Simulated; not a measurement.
# TiP (element-swapped structure): how the settings move a single-point run

How sensitive is a single-point run of TiP (element-swapped structure) to its settings? A reference run comes first, then three runs with altered input.

Program: an electronic-structure code. Level of theory: reference: DFT r2SCAN, plane waves, PAW, scalar-relativistic, collinear spin. These are calculated values, not measurements.

1 further run of the same task is left out (for a known fault of the program).

### Step 1. Starting point

Symmetry: F-43m, No. 216, cubic system. Conventional cell: a = 5.629 Å, b = 5.629 Å, c = 5.629 Å, α = 90.00°, β = 90.00°, γ = 90.00°. Around Ti (site symmetry -43m) lie 4 P at 2.44 Å. P (site symmetry -43m) is surrounded by 4 Ti at 2.44 Å.

Coordinates:

```cif
data_structure
_symmetry_space_group_name_H-M 'P 1'
_symmetry_Int_Tables_number 1
_cell_length_a 3.9804
_cell_length_b 3.9804
_cell_length_c 5.6291
_cell_angle_alpha 90.000
_cell_angle_beta 90.000
_cell_angle_gamma 90.000
_cell_volume 89.19
loop_
_atom_site_label
_atom_site_type_symbol
_atom_site_fract_x
_atom_site_fract_y
_atom_site_fract_z
_atom_site_occupancy
Ti1 Ti 0.00000 0.00000 0.00000 1
Ti2 Ti 0.50000 0.50000 0.50000 1
P1 P 0.50000 0.00000 0.25000 1
P2 P 0.00000 0.50000 0.75000 1
```

### Step 2. The reference run

File input.yaml:

```yaml
crystal:
  lattice:
    - [2.81456207, 2.81456207, 0.0]
    - [-2.81456207, 2.81456207, 0.0]
    - [0.0, 0.0, 5.62912414]
  atoms:
    - { symbol: Ti, position: [0.0, 0.0, 0.0] }
    - { symbol: Ti, position: [0.5, 0.5, 0.5] }
    - { symbol: P, position: [0.5, 0.0, 0.25] }
    - { symbol: P, position: [0.0, 0.5, 0.75] }
kpoints:
  mp_grid: { grid: [5, 5, 3], shift: [0, 0, 0] }
magnetization:
  spin_polarized: true
scf:
  occupations: { method: fermi_dirac }
hamiltonian:
  pseudopotentials: { kind: paw }
  xc: r2scan
basis:
  ecutwfc: 500
output:
  forces: true
  stress: true
  eigenvalues: true
```

Started as:

```
$ dft run input.yaml --threads 1 --pin off --max-ram 2560MiB --backend cpu --events-out ev --progress --plain --runs-dir out
```

### Step 3. Changing settings: scf.algorithm direct_min, ecutwfc 22.0 Ry

input.yaml, as its differences from that of step 2:

```diff
@@ -16,2 +16,3 @@
   occupations: { method: fermi_dirac }
+  algorithm: direct_min
 hamiltonian:
@@ -20,3 +21,3 @@
 basis:
-  ecutwfc: 500
+  ecutwfc: "22.0 Ry"
 output:
@@ -25 +26,5 @@
   eigenvalues: true
+  write_density: true
+  write_potential: true
+  elf: true
+  volumetric_format: npy
```

### Step 4. Changed: starting moments, ecutwfc 200 eV

File input.yaml:

```yaml
crystal:
  lattice:
    - [2.81456207, 2.81456207, 0.0]
    - [-2.81456207, 2.81456207, 0.0]
    - [0.0, 0.0, 5.62912414]
  atoms:
    - { symbol: Ti, position: [0.0, 0.0, 0.0], spin: 2.0 }
    - { symbol: Ti, position: [0.5, 0.5, 0.5], spin: 3.0 }
    - { symbol: P, position: [0.5, 0.0, 0.25], spin: 3.0 }
    - { symbol: P, position: [0.0, 0.5, 0.75], spin: 1.0 }
kpoints:
  mp_grid: { grid: [5, 5, 3], shift: [0, 0, 0] }
magnetization:
  spin_polarized: true
scf:
  occupations: { method: fermi_dirac }
hamiltonian:
  pseudopotentials: { kind: paw }
  xc: r2scan
basis:
  ecutwfc: "200 eV"
output:
  forces: true
  stress: true
  eigenvalues: true
```

### Step 5. Changing settings: mp_grid.grid [8, 8, 4], ecutwfc 800 eV

input.yaml, as its differences from that of step 2:

```diff
@@ -11,3 +11,3 @@
 kpoints:
-  mp_grid: { grid: [5, 5, 3], shift: [0, 0, 0] }
+  mp_grid: { grid: [8, 8, 4], shift: [0, 0, 0] }
 magnetization:
@@ -20,3 +20,3 @@
 basis:
-  ecutwfc: 500
+  ecutwfc: "800 eV"
 output:
```

**Question.** What will these runs give? Wanted: for each run, ending; energy change; pressure; gap; force.

As calculated:

```
                                         run     ending   energy change  pressure (GPa)  gap (eV)  force (eV/Å)  cycles     time
                                   reference  converged               0            -3.9      0.00          0.00      17     20 s
1: scf.algorithm direct_min, ecutwfc 22.0 Ry  converged  +74.4 meV/atom            -3.7      0.00          0.00      12     84 s
         2: starting moments, ecutwfc 200 eV  converged   +2.86 eV/atom            -5.4      0.00          0.00      33     37 s
   3: mp_grid.grid [8, 8, 4], ecutwfc 800 eV  converged   -4.8 meV/atom            -4.0      0.00          0.00      16  1.9 min
```

Times don't compare one to one where runs were asked for different outputs or read a saved state (see the inputs); cycles may leave out searches for a lower state.

Residual by cycle in the longest SCF loop of each run; runs are numbered as in the table. The quantity is the density residual dr2, in eV.

```
cycle  reference   run 1    run 2    run 3
    1       2.42    2.48     3.96     2.44
    4      0.531  5.8e-5    0.239     0.53
    7    0.00398  3.8e-8  0.00699  0.00387
   10     5.0e-5       -   2.0e-4   8.7e-5
   13     1.5e-6       -   7.0e-5   6.1e-7
   16          -       -   6.9e-6        -
   18          -       -   1.9e-5        -
   21          -       -   1.2e-7        -
   24          -       -   1.7e-8        -
   27          -       -   1.3e-9        -
   30          -       -  5.2e-11        -
   33          -       -  8.3e-12        -
```

Of the converged runs whose energies compare with the reference's, «starting moments, ecutwfc 200 eV» moves the energy most (+2.86 eV/atom) and «mp_grid.grid [8, 8, 4], ecutwfc 800 eV» least (-4.8 meV/atom). Runs 1 and 2 ran under the cutoff that the potentials recommend, as the log warns, so basis error is mixed into their values.

The reference is no final answer either: its mesh is coarse for a cell with so small a gap or none; the structure is made up and not relaxed.

Run times: 4 timed runs behind this (inputs of 4 atoms) took 20 s to 1.9 min of wall time each, on one thread of Intel Xeon Platinum 8375C (Ice Lake). The hosts were shared, so the times are rough. The program was a development build.
